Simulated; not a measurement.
**MgCl3: a trial structure relaxed**

The task: take a trial cell of MgCl3 to zero force and stress.

Method: DFT PBE, scalar-relativistic, plane waves, PAW.

## (1) The structure to begin with

The structure is tetragonal, space group I-4m2 (No. 119). Conventional cell: a = 9.246 Å, b = 9.246 Å, c = 5.047 Å, α = 90.00°, β = 90.00°, γ = 90.00°. Mg (site symmetry -4m2) is surrounded by 6 Cl at 2.26 to 2.52 Å. Around Mg (site symmetry -4m2) lie 6 Cl at 2.52 to 2.57 Å. Around Cl (site symmetry -4m2) lie 2 Mg at 2.52 Å. Cl (site symmetry m) is surrounded by 2 Mg at 2.26 to 2.57 Å.

Structure file:

```cif
data_structure
_symmetry_space_group_name_H-M 'I-4m2'
_symmetry_Int_Tables_number 119
_cell_length_a 9.2458
_cell_length_b 9.2458
_cell_length_c 5.0472
_cell_angle_alpha 90.000
_cell_angle_beta 90.000
_cell_angle_gamma 90.000
_cell_volume 431.46
loop_
_atom_site_label
_atom_site_type_symbol
_atom_site_symmetry_multiplicity
_atom_site_Wyckoff_symbol
_atom_site_fract_x
_atom_site_fract_y
_atom_site_fract_z
_atom_site_occupancy
Mg1 Mg 2 a 0.00000 0.00000 0.00000 1
Mg2 Mg 2 c 0.00000 0.50000 0.25000 1
Cl1 Cl 2 b 0.00000 0.00000 0.50000 1
Cl2 Cl 8 i 0.00000 0.24242 0.05706 1
Cl3 Cl 2 d 0.00000 0.50000 0.75000 1
```

Recipe of the guess: 6-connected net, bridging atoms on its edges, bridges bent (I-4m2, No. 119). Lengths come from tabulated atomic sizes and are only a guess.

## (2) The guess as it stands, on a coarse mesh

input.yaml

```yaml
crystal:
  lattice:
    - [-4.62289727, 4.62289727, 2.52358614]
    - [4.62289727, -4.62289727, 2.52358614]
    - [4.62289727, 4.62289727, -2.52358614]
  atoms:
    - { symbol: Mg, position: [0.0, 0.0, 0.0] }
    - { symbol: Mg, position: [0.25, 0.75, 0.5] }
    - { symbol: Cl, position: [0.5, 0.5, 0.0] }
    - { symbol: Cl, position: [0.70052039, 0.94294189, 0.7575785] }
    - { symbol: Cl, position: [0.18536339, 0.94294189, 0.2424215] }
    - { symbol: Cl, position: [0.05705811, 0.29947961, 0.2424215] }
    - { symbol: Cl, position: [0.05705811, 0.81463661, 0.7575785] }
    - { symbol: Cl, position: [0.75, 0.25, 0.5] }
basis:
  ecutwfc: 420
kpoints:
  mp_grid: { grid: [4, 4, 4] }
hamiltonian:
  xc: pbe
scf:
  occupations: { method: gaussian, width: 0.1 }
  lower_state_search: "off"
output:
  forces: true
  stress: true
  eigenvalues: true
```

Launch:

```bash
dft run input.yaml --threads 1 --pin off --max-ram 2560MiB --backend cpu --events-out ev --progress --plain --runs-dir out
```

Standard output (excerpt; [...] marks lines left out):

```text
Warning: RAYON_NUM_THREADS=1 ignored (pool sized by the plan → 1); use --threads N
[...]
Pseudopotentials: kind: paw
Pseudopotential: Mg, paw, valence charge 10, recommended cutoff 420 eV (normal), Mg.paw
Pseudopotential: Cl, paw, valence charge 7, recommended cutoff 420 eV (normal), Cl.paw
Functional definition: PBE
[...]
Crystal: 8 atoms, lattice volume = 215.728 Å³
Basis set: ecut = 420 eV, 4253 PW (Γ), exchange–correlation on 96×96×96 points (8 copies of the dense FFT grid, shifted against one another)
Bands: 39, of which v1, the nominal top of the filled ones, is band 31 counted from 1 (30 counted from 0)
Symmetry: 8 space group operations
Space group: I-4m2 (ITA 119), of the structure as read, at distance tolerance 6.0e-5 Å
[...]
Entropy (-TS):   -0.065545 eV (-8.193 meV/atom)
Fermi energy:    0.968006 eV
[...]
--- Forces (eV/Å), atoms counted from 1 ---
  atom   1  Mg    -0.00000000    -0.00000000     0.00000000
  atom   2  Mg     0.00000000    -0.00000000     0.00000000
  atom   3  Cl     0.00000000     0.00000000     0.00000000
  atom   4  Cl     0.00000000    -1.62143913    -0.59789499
  atom   5  Cl     0.00000000     1.62143913    -0.59789499
  atom   6  Cl     1.62143913     0.00000000     0.59789499
  atom   7  Cl    -1.62143913     0.00000000     0.59789499
  atom   8  Cl    -0.00000000     0.00000000     0.00000000
[...]
--- Stress (GPa, compression-positive) ---
        5.829402       0.000000       0.000000
        0.000000       5.829402       0.000000
        0.000000       0.000000       1.440328
  P = ⅓ Tr σ = 4.3664 GPa (43.664 kbar)
--- Band table (eV; the first three rows and the last of 13) ---
[...]
```

Run time: 8.3 s. Hardware: 1 thread of Arm Neoverse V2, shared host; peak memory 0.4 GiB.

From the probe: pressure 4.4 GPa, largest force 1.73 eV/Å, gap on this mesh none (metal). A cheap, loose relaxation comes first.

[end of part 1 of 3]
